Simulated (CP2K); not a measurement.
# SbHCl2 (SMILES [Cl][SbH][Cl]): levels of theory compared

We compute a comparison of 3 runs (GFN2-xTB, PM6, GFN1-xTB) of SbHCl2. 

The results are computed with CP2K 2026.2.

3 further runs of the same task are left out: 3 set aside as unsound or not needed.

## Step 1: The structure to begin with

SbHCl2: 4 atoms, total charge 0, spin state singlet. As SMILES, `[Cl][SbH][Cl]`. The shape comes from GFN2-xTB, which is rough for such elements, and wasn't checked as a minimum.

Bond lengths: Cl1–Sb2 2.347 Å, Sb2–Cl3 2.347 Å, Sb2–H4 1.715 Å. Angles: Cl1–Sb2–Cl3 95.6°, Cl1–Sb2–H4 91.4°, Cl3–Sb2–H4 90.9°.

## Step 2: Energy and forces at GFN2-xTB (run 1)

Contents of molecule.xyz:

```xyz
4

Cl    -1.960430    -0.019250     0.115440
Sb     0.173570    -0.213860    -0.842530
Cl     1.193390    -1.135410     1.059740
H      0.593470     1.368520    -0.332660
```

Contents of calc.inp:

```
&global
 project_name calc
 run_type ENERGY_FORCE
 print_level MEDIUM
&end global

&force_eval
 method Quickstep
 &dft
  &qs
   method XTB
   eps_default 1.0E-10
   &xtb
    gfn_type TBLITE
    &tblite
     method GFN2
    &end tblite
    check_atomic_charges F
   &end xtb
  &end qs
  # cluster boundary conditions
  &poisson
   periodic NONE
   poisson_solver ANALYTIC
  &end poisson
  &scf
   scf_guess ATOMIC
   eps_scf 1.0E-07
   max_scf 150
   added_mos 2
   &diagonalization
    algorithm STANDARD
   &end diagonalization
   &mixing
    method DIRECT_P_MIXING
    alpha 0.4
   &end mixing
   &smear ON
    method FERMI_DIRAC
    electronic_temperature [K] 300
   &end smear
  &end scf
  &print
   &moments
    periodic F
    reference COM
    max_moment 1
   &end moments
   &mo ON
    energies T
    occupation_numbers T
    ndigits 6
    &each
     qs_scf 0
    &end each
    add_last NUMERIC
   &end mo
   &hirshfeld OFF
   &end hirshfeld
  &end print
 &end dft
 &subsys
  &cell
   abc 19.2 18.5 17.9
   periodic NONE
  &end cell
  &topology
   coord_file_name molecule.xyz
   coord_file_format XYZ
   &center_coordinates
   &end center_coordinates
  &end topology
 &end subsys
 &print
  &forces ON
  &end forces
 &end print
&end force_eval
```

Run with:

```
OMP_NUM_THREADS=1 cp2k.psmp -i calc.inp > calc.out 2>&1
```

What it wrote:

```text
CP2K| version string:                                       CP2K version 2026.2
[...]
 GLOBAL| Method name                                                        CP2K
[...]
 GLOBAL| Run type                                                   ENERGY_FORCE
[...]
                             - Atoms:                                          4
[...]
                             - Spherical basis functions:                     28
[...]
 Number of electrons:                                                         20
[...]
  *** SCF run converged in    23 steps ***
[...]
  Fermi energy:                                                -0.29575950427082
[...]
 TB_DIPOLE| Moment [Debye]          0.91967182       0.42956628      -2.58007098
 TB_DIPOLE| Derivative [a.u.]       0.00000000       0.00000000       0.00000000
[...]
 ENERGY| Total FORCE_EVAL ( QS ) energy [hartree]            -11.915524189182964
 FORCES| Atomic forces [hartree/bohr]
 FORCES|   Atom     x               y               z               |f|
 FORCES|      1  9.63396852E-05  7.25781758E-05  1.39183098E-06   1.20626961E-04
 FORCES|      2  1.61089414E-04  1.28463596E-04  1.57534363E-04   2.59364165E-04
 FORCES|      3 -1.78905740E-05 -1.74199989E-04  9.71389712E-06   1.75385486E-04
 FORCES|      4 -2.39538525E-04 -2.68417823E-05 -1.68640091E-04   2.94174551E-04
 FORCES| Sum     1.73472348E-17  2.29274878E-17 -4.07660017E-17
 FORCES| Total atomic force                                       4.98844980E-17
[...]
```

Wall time 0.28 s (1 thread of Arm Neoverse V1, shared host).

## Step 3: Energy and forces at PM6 (run 2)

Contents of run.inp:

```
&FORCE_EVAL
  METHOD Quickstep
  &DFT
    CHARGE 0
    MULTIPLICITY 1
    &QS
      METHOD PM6
      EPS_DEFAULT 1.0E-10
      &SE
        &COULOMB
          CUTOFF [angstrom] 50
          RC_RANGE [angstrom] 0
        &END COULOMB
        &EXCHANGE
          CUTOFF [angstrom] 50
          RC_RANGE [angstrom] 0
        &END EXCHANGE
      &END SE
    &END QS
    &POISSON
      PERIODIC NONE
      POISSON_SOLVER ANALYTIC
    &END POISSON
    ! self-consistent field
    &SCF
      SCF_GUESS ATOMIC
      EPS_SCF 1.0E-07
      MAX_SCF 30
      &OT ON
        MINIMIZER DIIS
        PRECONDITIONER FULL_ALL
        LINESEARCH ADAPT
      &END OT
      &OUTER_SCF
        EPS_SCF 1.0E-07
        MAX_SCF 8
      &END OUTER_SCF
    &END SCF
    &PRINT
      &MOMENTS
        PERIODIC F
        REFERENCE COM
        MAX_MOMENT 1
      &END MOMENTS
      &MO_CUBES
        NLUMO 5
        NHOMO -1
        WRITE_CUBE F
      &END MO_CUBES
      &HIRSHFELD OFF
      &END HIRSHFELD
    &END PRINT
  &END DFT
  ! structure
  &SUBSYS
    ! vacuum box
    &CELL
      ABC [angstrom] 19.2 18.5 17.9
      PERIODIC NONE
    &END CELL
    &COORD
      Cl    -1.960430    -0.019250     0.115440
      Sb     0.173570    -0.213860    -0.842530
      Cl     1.193390    -1.135410     1.059740
      H      0.593470     1.368520    -0.332660
    &END COORD
    &TOPOLOGY
      &CENTER_COORDINATES
      &END CENTER_COORDINATES
    &END TOPOLOGY
  &END SUBSYS
  &PRINT
    &FORCES ON
    &END FORCES
  &END PRINT
&END FORCE_EVAL

&GLOBAL
  PROJECT run
  RUN_TYPE ENERGY_FORCE
  PRINT_LEVEL MEDIUM
&END GLOBAL
```

Run with:

```
OMP_NUM_THREADS=1 cp2k.psmp -i run.inp -o run.out
```

What it wrote:

```text
CP2K| version string:                                       CP2K version 2026.2
[...]
 GLOBAL| Method name                                                        CP2K
[...]
 GLOBAL| Run type                                                   ENERGY_FORCE
[...]
                             - Atoms:                                          4
[...]
                             - Spherical basis functions:                     28
[...]
 Number of electrons:                                                         20
[...]
     1 OT DIIS     0.15E+00    0.0     0.26227721       -22.1504981057 -2.22E+01
[...]
     6 OT DIIS     0.15E+00    0.0     0.00000004       -23.8804000782 -2.70E-12
  *** SCF run converged in     6 steps ***
  Core-core repulsion energy [eV]:                            674.31283208845252
  Core Hamiltonian energy [eV]:                             -1035.79959861882753
  Two-electron integral energy [eV]:                         -576.66393329398181
  Electronic energy [eV]:                                   -1324.13156526581838
  Total energy [eV]:                                         -649.81873317736597
  Atomic reference energy [eV]:                               648.09864111546062
  Heat of formation [kcal/mol]:                               -39.66626841159034
[...]
 SE_DIPOLE| Moment [Debye]         -1.39880446      -1.60633247       2.78681661
 SE_DIPOLE| Derivative [a.u.]       0.00000000       0.00000000       0.00000000
 *** WARNING in qs_scf_post_se.F:140 :: Printing of MO cube files not ***
 *** implemented for Semi-Empirical method.                           ***
 ENERGY| Total FORCE_EVAL ( QS ) energy [hartree]            -23.880400078248993
 FORCES| Atomic forces [hartree/bohr]
 FORCES|   Atom     x               y               z               |f|
 FORCES|      1 -8.92271844E-03 -1.10394888E-03  1.28898738E-03   9.08268110E-03
 FORCES|      2  2.64415886E-03  5.11452624E-03 -2.27324494E-03   6.19012094E-03
 FORCES|      3  4.49898040E-03 -6.23131245E-03  5.42635502E-03   9.40826276E-03
 FORCES|      4  1.77957919E-03  2.22073509E-03 -4.44209745E-03   5.27549014E-03
 FORCES| Sum     0.00000000E+00 -8.32667268E-17 -2.49800181E-16
 FORCES| Total atomic force                                       2.63312510E-16
[...]
```

Run time: 0.52 s. Hardware: 1 thread of Arm Neoverse V1, shared host.

## Step 4: A single-point energy at GFN1-xTB (run 3)

molecule.xyz is that of step 2.

Contents of run.inp:

```
&FORCE_EVAL
 METHOD QUICKSTEP
 &DFT
  ! Quickstep
  &QS
   METHOD XTB
   EPS_DEFAULT 1.0E-10
   &XTB
    GFN_TYPE TBLITE
    &TBLITE
     METHOD GFN1
    &END
    CHECK_ATOMIC_CHARGES F
   &END
  &END
  ! cluster boundary conditions
  &POISSON
   PERIODIC NONE
   POISSON_SOLVER ANALYTIC
  &END
  &SCF
   SCF_GUESS ATOMIC
   EPS_SCF 1.0E-07
   MAX_SCF 150
   ADDED_MOS 4
   &DIAGONALIZATION
    ALGORITHM STANDARD
   &END
   &MIXING
    METHOD DIRECT_P_MIXING
    ALPHA 0.4
   &END
   &SMEAR ON
    METHOD FERMI_DIRAC
    ELECTRONIC_TEMPERATURE [K] 300
   &END
  &END
  &PRINT
   &MOMENTS
    PERIODIC F
    REFERENCE COM
    MAX_MOMENT 1
   &END
   &MO ON
    ENERGIES T
    OCCUPATION_NUMBERS T
    NDIGITS 6
    &EACH
     QS_SCF 0
    &END
    ADD_LAST NUMERIC
   &END
   &HIRSHFELD OFF
   &END
  &END
 &END
 ! structure
 &SUBSYS
  &CELL
   ABC 15.2 14.5 13.9
   PERIODIC NONE
  &END
  &TOPOLOGY
   COORD_FILE_NAME molecule.xyz
   COORD_FILE_FORMAT XYZ
   &CENTER_COORDINATES
   &END
  &END
 &END
&END
&GLOBAL
 PROJECT run
 RUN_TYPE ENERGY
 PRINT_LEVEL MEDIUM
&END
```

Run with:

```
OMP_NUM_THREADS=1 cp2k.psmp -i run.inp > run.out 2>&1
```

What it wrote:

```text
CP2K| version string:                                       CP2K version 2026.2
[...]
 GLOBAL| Method name                                                        CP2K
[...]
 GLOBAL| Run type                                                         ENERGY
[...]
                             - Atoms:                                          4
[...]
                             - Spherical basis functions:                     29
[...]
 Number of electrons:                                                         20
[...]
  *** SCF run converged in    12 steps ***
[...]
  Fermi energy:                                                -0.28988075113261
[...]
 TB_DIPOLE| Moment [Debye]          0.66117417       0.10368065      -2.10468172
 TB_DIPOLE| Derivative [a.u.]       0.00000000       0.00000000       0.00000000
[...]
 ENERGY| Total FORCE_EVAL ( QS ) energy [hartree]            -11.660199087418425
[...]
```

Wall time 0.26 s (1 thread of Arm Neoverse V1, shared host).

## Step 5: Overview of the runs

```tsv
run	level	iteration cap	solver	energy (Eh)	dipole moment (D)	HOMO energy (eV)	LUMO energy (eV)	wall time
1	GFN2-xTB	150	DIAG	-11.915524	2.77	-11.42	-7.14	0.28 s
2	PM6	30	OT	-23.880400	3.51	–	–	0.52 s
3	GFN1-xTB	150	DIAG	-11.660199	2.21	-12.42	-6.99	0.26 s
```

## Step 6: Results

| quantity | value |
| --- | --- |
| run 3: total energy | -11.66020 Eh |
| run 3: dipole moment (from atomic charges alone) | 2.21 D |
| run 3: HOMO energy | -12.42 eV |
| run 3: LUMO energy | -6.99 eV |
| run 3: HOMO–LUMO gap | 5.43 eV |

In words: The dipole moment (its size) runs from 2.21 D (GFN1-xTB) to 3.51 D (PM6). Some of these are taken from atomic charges alone. Force-field and semi-empirical energies have zeros of their own, so their totals don't compare. All runs together took 1.1 s, the longest 0.52 s.
